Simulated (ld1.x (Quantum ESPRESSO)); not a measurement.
# A TM potential for europium, from input to tests, part 2 of 2

Aim: build the potential from the settings below, then test how well it stands in for the atom: other configurations, scattering, ghost states and the plane-wave cutoff that it needs.

ld1.x (Quantum ESPRESSO) 7.5; LDA (PW92), scalar-relativistic. Earlier steps stand in the parts before.

## Step 3: Configuration tests

Contents of Eu.test.in:

```
 &input
   title='Eu', zed=63., rel=1, dft='PW', iswitch=2,
   config='[Xe] 4f7 5d0 6s1 6p0'
 /
 &test
   file_pseudo='Eu.UPF', nconf=10,
   configts(1)='4f7 5d0 6s1 6p0',
   configts(2)='4f7 5d0 6s2 6p0',
   configts(3)='4f7 5d0 6s0 6p0',
   configts(4)='4f6 5d0 6s0 6p0',
   configts(5)='4f7 5d0 6s1.5 6p0',
   configts(6)='4f8 5d0 6s0 6p0',
   configts(7)='4f7 5d1 6s1 6p0',
   configts(8)='4f7 5d0 6s0 6p2',
   configts(9)='4f7 5d0 6s1 6p0', lsdts(9)=1,
   configts(10)='4f7 5d0 6s2 6p0', lsdts(10)=1
 /
```

Started as:

```sh
$ ld1.x < Eu.test.in > Eu.test.out
```

Eu.test.out, the pseudopotential blocks, each with the warnings that came before it:

```text
     ---------------------- Testing the pseudopotential ----------------------

     Eu
     scalar relativistic calculation

     atomic number is 63.00   valence charge is  9.00
     dft =PW   lsd =0 sic =0 latt =0  beta=0.20 tr2=1.0E-14
     mesh =1261 r(mesh) = 100.16965 xmin = -7.00 dx = 0.01250

     n l     nl             e AE (Ry)        e PS (Ry)    De AE-PS (Ry)
     4 3     4F   1( 7.00)       -0.67492       -0.67490       -0.00002
     3 2     5D   1( 0.00)       -0.54173       -0.54173       -0.00000
     1 0     6S   1( 1.00)       -0.64583       -0.64583        0.00000
     2 1     6P   1( 0.00)       -0.40275       -0.40275        0.00000

     eps = 6.7E-16  iter =  6

     Etot =  -21672.903842 Ry,  -10836.451921 Ha, -294874.878758 eV
     Etotps =   -52.952613 Ry,     -26.476306 Ha,    -720.456998 eV

     Ekin =     187.048688 Ry,      93.524344 Ha,    2544.927042 eV
     Encl =    -146.049483 Ry,     -73.024742 Ha,   -1987.104451 eV
     Ehrt =      50.743696 Ry,      25.371848 Ha,     690.403159 eV
     Ecxc =     -10.090795 Ry,      -5.045398 Ha,    -137.292265 eV
     Epseu=    -134.604718 Ry,     -67.302359 Ha,   -1831.390485 eV

     ---------------------- End of pseudopotential test ----------------------

     ---------------------- Testing the pseudopotential ----------------------

     Eu
     [...]
     n l     nl             e AE (Ry)        e PS (Ry)    De AE-PS (Ry)
     4 3     4F   1( 7.00)       -0.21445       -0.21559        0.00114
     3 2     5D   1( 0.00)       -0.12587       -0.12901        0.00314
     1 0     6S   1( 2.00)       -0.27670       -0.27954        0.00284
     2 1     6P   1( 0.00)       -0.09140       -0.09191        0.00051

     eps = 2.5E-15  iter = 12

     Etot =  -21673.361122 Ry,  -10836.680561 Ha, -294881.100369 eV
     Etotps =   -53.412161 Ry,     -26.706081 Ha,    -726.709478 eV
     dEtot_ae =      -0.457280 Ry
     dEtot_ps =      -0.459549 Ry,   Delta E=       0.002269 Ry

     [...]
     ---------------------- End of pseudopotential test ----------------------

     Warning: n=2, l=1 expected 0 nodes, found 1
     ---------------------- Testing the pseudopotential ----------------------

     Eu
     [...]
     n l     nl             e AE (Ry)        e PS (Ry)    De AE-PS (Ry)
     4 3     4F   1( 7.00)       -1.20862       -1.19856       -0.01006  !
     3 2     5D   1( 0.00)       -1.01304       -0.98709       -0.02595  !
     1 0     6S   1( 0.00)       -1.02694       -0.99299       -0.03395  !
     2 1     6P   1( 0.00)       -0.71703       -0.71703        0.00000

     eps = 8.5E-15  iter = 13

     Etot =  -21672.063311 Ry,  -10836.031655 Ha, -294863.442746 eV
     Etotps =   -52.121120 Ry,     -26.060560 Ha,    -709.143963 eV
     dEtot_ae =       0.840531 Ry
     dEtot_ps =       0.831493 Ry,   Delta E=       0.009039 Ry

     [...]
     ---------------------- End of pseudopotential test ----------------------

     Warning: n=1, l=0 expected 0 nodes, found 1
     Warning: n=4, l=3 expected 0 nodes, found 1
     ---------------------- Testing the pseudopotential ----------------------

     Eu
     [...]
     n l     nl             e AE (Ry)        e PS (Ry)    De AE-PS (Ry)
     4 3     4F   1( 6.00)       -2.45740       -2.65333        0.19593  !
     3 2     5D   1( 0.00)       -1.82003       -1.81860       -0.00142
     1 0     6S   1( 0.00)       -1.63385       -1.63385        0.00000
     2 1     6P   1( 0.00)       -1.23703       -1.23703        0.00000

     eps = 6.6E-17  iter =  7

     Etot =  -21670.246432 Ry,  -10835.123216 Ha, -294838.722857 eV
     Etotps =   -50.224358 Ry,     -25.112179 Ha,    -683.337209 eV
     dEtot_ae =       2.657410 Ry
     dEtot_ps =       2.728254 Ry,   Delta E=      -0.070844 Ry

     [...]
     ---------------------- End of pseudopotential test ----------------------

     ---------------------- Testing the pseudopotential ----------------------

     Eu
     [...]
     n l     nl             e AE (Ry)        e PS (Ry)    De AE-PS (Ry)
     4 3     4F   1( 7.00)       -0.43396       -0.43502        0.00106
     3 2     5D   1( 0.00)       -0.32439       -0.32706        0.00267
     1 0     6S   1( 1.50)       -0.45553       -0.45797        0.00243
     2 1     6P   1( 0.00)       -0.24072       -0.24166        0.00094

     eps = 4.8E-15  iter = 10

     Etot =  -21673.178696 Ry,  -10836.589348 Ha, -294878.618338 eV
     Etotps =   -53.228294 Ry,     -26.614147 Ha,    -724.207839 eV
     dEtot_ae =      -0.274854 Ry
     dEtot_ps =      -0.275682 Ry,   Delta E=       0.000828 Ry

     [...]
     ---------------------- End of pseudopotential test ----------------------

     BEWARE! Errors in PS-KS equations
     Warning: n=3, l=2 expected 0 nodes, found 2
     ---------------------- Testing the pseudopotential ----------------------

     Eu
     [...]
     n l     nl             e AE (Ry)        e PS (Ry)    De AE-PS (Ry)
     4 3     4F   1( 8.00)       -0.26531       -0.00274       -0.26257  !
     3 2     5D   1( 0.00)       -0.38259       -0.38259        0.00000
     1 0     6S   1( 0.00)       -0.53799       -0.53799        0.00000
     2 1     6P   1( 0.00)       -0.32414       -0.32414        0.00000

     eps = 1.1E-15  iter = 36

     Etot =  -21672.765905 Ry,  -10836.382953 Ha, -294873.002034 eV
     Etotps =    -0.021944 Ry,      -0.010972 Ha,      -0.298566 eV
     dEtot_ae =       0.137937 Ry
     dEtot_ps =      52.930668 Ry,   Delta E=     -52.792732 Ry

     [...]
     ---------------------- End of pseudopotential test ----------------------

     ---------------------- Testing the pseudopotential ----------------------

     Eu
     [...]
     n l     nl             e AE (Ry)        e PS (Ry)    De AE-PS (Ry)
     4 3     4F   1( 7.00)       -0.14257       -0.13161       -0.01096  !
     3 2     5D   1( 1.00)       -0.08772       -0.09093        0.00321
     1 0     6S   1( 1.00)       -0.25369       -0.25510        0.00141
     2 1     6P   1( 0.00)       -0.08324       -0.08283       -0.00041

     eps = 6.6E-15  iter = 14

     Etot =  -21673.201889 Ry,  -10836.600945 Ha, -294878.933899 eV
     Etotps =   -53.254078 Ry,     -26.627039 Ha,    -724.558637 eV
     dEtot_ae =      -0.298047 Ry
     dEtot_ps =      -0.301465 Ry,   Delta E=       0.003418 Ry

     [...]
     ---------------------- End of pseudopotential test ----------------------

     ---------------------- Testing the pseudopotential ----------------------

     Eu
     [...]
     n l     nl             e AE (Ry)        e PS (Ry)    De AE-PS (Ry)
     4 3     4F   1( 7.00)       -0.40136       -0.41225        0.01088  !
     3 2     5D   1( 0.00)       -0.26724       -0.26685       -0.00039
     1 0     6S   1( 0.00)       -0.38023       -0.37910       -0.00112
     2 1     6P   1( 2.00)       -0.16980       -0.16975       -0.00005

     eps = 2.5E-15  iter = 12

     Etot =  -21672.966029 Ry,  -10836.483014 Ha, -294875.724853 eV
     Etotps =   -53.015241 Ry,     -26.507621 Ha,    -721.309105 eV
     dEtot_ae =      -0.062187 Ry
     dEtot_ps =      -0.062629 Ry,   Delta E=       0.000442 Ry

     [...]
     ---------------------- End of pseudopotential test ----------------------

     ---------------------- Testing the pseudopotential ----------------------

     Eu
     [...]
     n l     nl             e AE (Ry)        e PS (Ry)    De AE-PS (Ry)
     4 3     4F   1( 7.00)       -0.77281       -0.86235        0.08953  !
     3 2     5D   1( 0.00)       -0.57194       -0.58023        0.00829  !
     1 0     6S   1( 1.00)       -0.67168       -0.67059       -0.00109
     2 1     6P   1( 0.00)       -0.42158       -0.41915       -0.00244
     4 3     4F   2( 0.00)       -0.43506       -0.13052       -0.30454  !
     3 2     5D   2( 0.00)       -0.47801       -0.32353       -0.15448  !
     1 0     6S   2( 0.00)       -0.59178       -0.51913       -0.07265  !
     2 1     6P   2( 0.00)       -0.36083       -0.36083        0.00000

     eps = 9.2E-15  iter = 12

     Etot =  -21673.519001 Ry,  -10836.759500 Ha, -294883.248418 eV
     Etotps =   -54.897097 Ry,     -27.448548 Ha,    -746.913053 eV
     dEtot_ae =      -0.615159 Ry
     dEtot_ps =      -1.944484 Ry,   Delta E=       1.329325 Ry

     [...]
     ---------------------- End of pseudopotential test ----------------------

     ---------------------- Testing the pseudopotential ----------------------

     Eu
     [...]
     n l     nl             e AE (Ry)        e PS (Ry)    De AE-PS (Ry)
     4 3     4F   1( 7.00)       -0.31136       -0.40045        0.08909  !
     3 2     5D   1( 0.00)       -0.14329       -0.15660        0.01331  !
     1 0     6S   1( 1.00)       -0.28411       -0.28988        0.00578  !
     2 1     6P   1( 0.00)       -0.09467       -0.09739        0.00272
     4 3     4F   2( 0.00)        0.00120        0.00036        0.00084
     3 2     5D   2( 0.00)       -0.09816       -0.05036       -0.04780  !
     1 0     6S   2( 1.00)       -0.26456       -0.25309       -0.01147  !
     2 1     6P   2( 0.00)       -0.08719       -0.08719        0.00000

     eps = 8.4E-15  iter = 21

     Etot =  -21673.947593 Ry,  -10836.973796 Ha, -294889.079708 eV
     Etotps =   -55.303166 Ry,     -27.651583 Ha,    -752.437900 eV
     dEtot_ae =      -1.043751 Ry
     dEtot_ps =      -2.350553 Ry,   Delta E=       1.306802 Ry

     [...]
     ---------------------- End of pseudopotential test ----------------------
```

1 test gave no usable energy difference (4f8 5d0 6s0 6p0).

Energies count from the reference configuration 4f7 5d0 6s1 6p0; the error is all-electron less pseudo. Spin-polarised rows fill open shells by Hund's rule and count from the unpolarised reference. A star marks tests that logged a warning. The frozen-core shift comes from a second all-electron run, not shown, with the core orbitals held at their reference shape; it is that run's ΔE less the relaxed one.

| valence configuration | charge | ΔE all-electron (eV) | error AE − PS (meV) | frozen-core shift (meV) |
| --- | --- | --- | --- | --- |
| 4f7 5d0 6s2 6p0 | 0 | -6.222 | +31 | +4.0 |
| 4f7 5d0 6s0 6p0 * | +2 | 11.436 | +123 | +33 |
| 4f6 5d0 6s0 6p0 * | +3 | 36.156 | -964 | +1632 |
| 4f7 5d0 6s1.5 6p0 | +0.5 | -3.740 | +11 | +0.8 |
| 4f7 5d1 6s1 6p0 | 0 | -4.055 | +47 | +27 |
| 4f7 5d0 6s0 6p2 | 0 | -0.846 | +6.0 | +0.8 |
| 4f7 5d0 6s1 6p0 (spin-polarised) | +1 | -8.370 | +18086 | +104 |
| 4f7 5d0 6s2 6p0 (spin-polarised) | 0 | -14.201 | +17780 | n/a |

## Step 4: Logarithmic derivatives

Taken from the files of the generation run. The phase is arctan(r·u′/u) with u = r·R, unwrapped, with energies in Ry. A pole is an energy at which the radial function vanishes at the test radius. The pseudo phase is shifted by a multiple of π to meet the all-electron one at the reference energy. Levels narrower than the energy grid can be missing from the poles. The last column is the largest difference on the grid between −1 and +1 Ry.

| channel | radius (bohr) | reference (Ry) | poles AE | poles PS | window around the reference with phases within 0.05 rad (Ry) | largest difference near zero (rad) |
| --- | --- | --- | --- | --- | --- | --- |
| s | 4.54 | -0.65 | -0.24, 2.55 | -0.24, 1.59, 4.00 | below 0.4 | 1.331 |
| p | 4.54 | -0.40 | -2.20, 0.34, 3.32 | -1.43, 0.32, 2.58 | -1.4 to 0.9 | 0.039 |
| d | 4.54 | -0.54 | -0.42, 1.50, 4.72 | -0.42, 1.49, 4.60 | below 2.6 | 0.012 |
| f | 4.54 | -0.67 | -0.67, 1.02, 3.35 | -0.67, 1.05, 3.58 | below 1.6 | 0.035 |

Phases (rad) along the scan:

| E (Ry) | s AE | s PS | d AE | d PS |
| --- | --- | --- | --- | --- |
| -3.00 | 1.423 | 1.423 | 1.434 | 1.434 |
| -2.52 | 1.404 | 1.403 | 1.419 | 1.419 |
| -2.04 | 1.373 | 1.373 | 1.397 | 1.397 |
| -1.56 | 1.314 | 1.313 | 1.361 | 1.361 |
| -1.08 | 1.117 | 1.115 | 1.282 | 1.282 |
| -0.60 | -1.143 | -1.143 | -0.206 | -0.206 |
| -0.12 | -1.621 | -1.627 | -1.840 | -1.841 |
| 0.36 | -1.792 | -1.838 | -2.909 | -2.921 |
| 0.84 | -2.361 | -3.692 | -4.483 | -4.486 |
| 1.32 | -4.329 | -4.617 | -4.675 | -4.677 |
| 1.80 | -4.594 | -4.776 | -4.767 | -4.771 |
| 2.28 | -4.681 | -5.099 | -4.874 | -4.885 |
| 2.76 | -4.735 | -7.535 | -5.275 | -5.391 |
| 3.24 | -4.787 | -7.761 | -7.463 | -7.526 |
| 3.72 | -4.868 | -7.828 | -7.730 | -7.745 |
| 4.20 | -5.140 | -7.871 | -7.806 | -7.816 |
| 4.68 | -7.285 | -7.912 | -7.850 | -7.861 |

## Step 5: Cutoff and ghost test in a Bessel basis

A separate test, outside the generator: the pseudo-atom's Hamiltonian at the reference potential is diagonalised in spherical Bessel functions j_l(qr) that vanish at 20 bohr, with q² up to the cutoff.

All-electron valence levels (Ry): 6s -0.6458, 6p -0.4027, 5d -0.5417, 4f -0.6749. The lowest levels of each channel (Ry) by cutoff; the last column sums, over occupied levels, occupation times the distance from the level at 400 Ry. A positive value at high cutoff is not a bound level.

| cutoff (Ry) | s #1 | s #2 | p #1 | p #2 | d #1 | f #1 | Σ f·Δε (mRy) |
| --- | --- | --- | --- | --- | --- | --- | --- |
| 8 | -3.3375 | -0.6443 | -0.7698 | -0.4027 | -0.5030 | -0.0790 | 4172.6 |
| 25 | -3.9356 | -0.6457 | -1.4313 | -0.4027 | -0.5417 | -0.0793 | 4169.3 |
| 50 | -3.9421 | -0.6458 | -1.4362 | -0.4027 | -0.5417 | -0.0794 | 4168.6 |
| 100 | -3.9422 | -0.6458 | -1.4363 | -0.4027 | -0.5417 | -0.0810 | 4157.0 |
| 180 | -3.9422 | -0.6458 | -1.4363 | -0.4027 | -0.5417 | -0.6480 | 188.5 |
| 230 | -3.9422 | -0.6458 | -1.4363 | -0.4027 | -0.5417 | -0.6742 | 5.2 |
| 400 | -3.9422 | -0.6458 | -1.4363 | -0.4027 | -0.5417 | -0.6749 | 0.0 |

The sum stays within 10 mRy from 230 Ry and within 1 mRy only somewhere over 300 Ry. The sum leaves out empty levels, which can need more. Ghost test: ghost states, bound below the all-electron valence or empty levels of the same l: s at -53.6 eV, p at -19.5 eV.

## Step 6: What came out

The summary covers parts 1 to 2.

```
                                                quantity                                                                            value
               cutoffs for 10 and 1 mRy, occupied levels                                                           230 Ry and over 300 Ry
                                            bound ghosts                                                   s at -53.64 eV, p at -19.54 eV
         largest test error (AE − PS), unpolarised tests  -964 meV, for 4f6 5d0 6s0 6p0 (one of 3 tests with a warning) (1 test unsolved)
largest phase difference near zero energy, channels read                                                                        1.331 rad
```

It has a bound ghost (s, p), a state that the atom doesn't have, and that rules the file out. Close by lies the frozen 5s level (-51.1 eV). The worst unpolarised test, 4f6 5d0 6s0 6p0, is off by 964 meV on 36.2 eV; by total energies transferability rates as poor. The spin-polarised tests miss by far more, up to 18086 meV (4f7 5d0 6s1 6p0). Of the tests 1 gave no usable energy difference, which is a warning in itself. The potential is very hard: the looser tolerance needs 230 Ry. The tighter tolerance needs over 300 Ry, and converged work needs a cutoff nearer that. The slowest occupied level is 4f: taken alone it needs 230 Ry to come within 1 mRy, against 10 Ry for 6s. Near zero energy the largest phase difference among the channels read is 1.33 rad, in the s channel. The pseudo curves have a pole with no partner nearby in the atom's: s at 1.59 Ry. At positive energy that is a spurious or a displaced resonance. These are tests on the free atom; a crystal test is still owed.

Cost: the run behind this needed 3.5 s on one thread of Arm Neoverse V2. The machine was shared, so the time is rough.
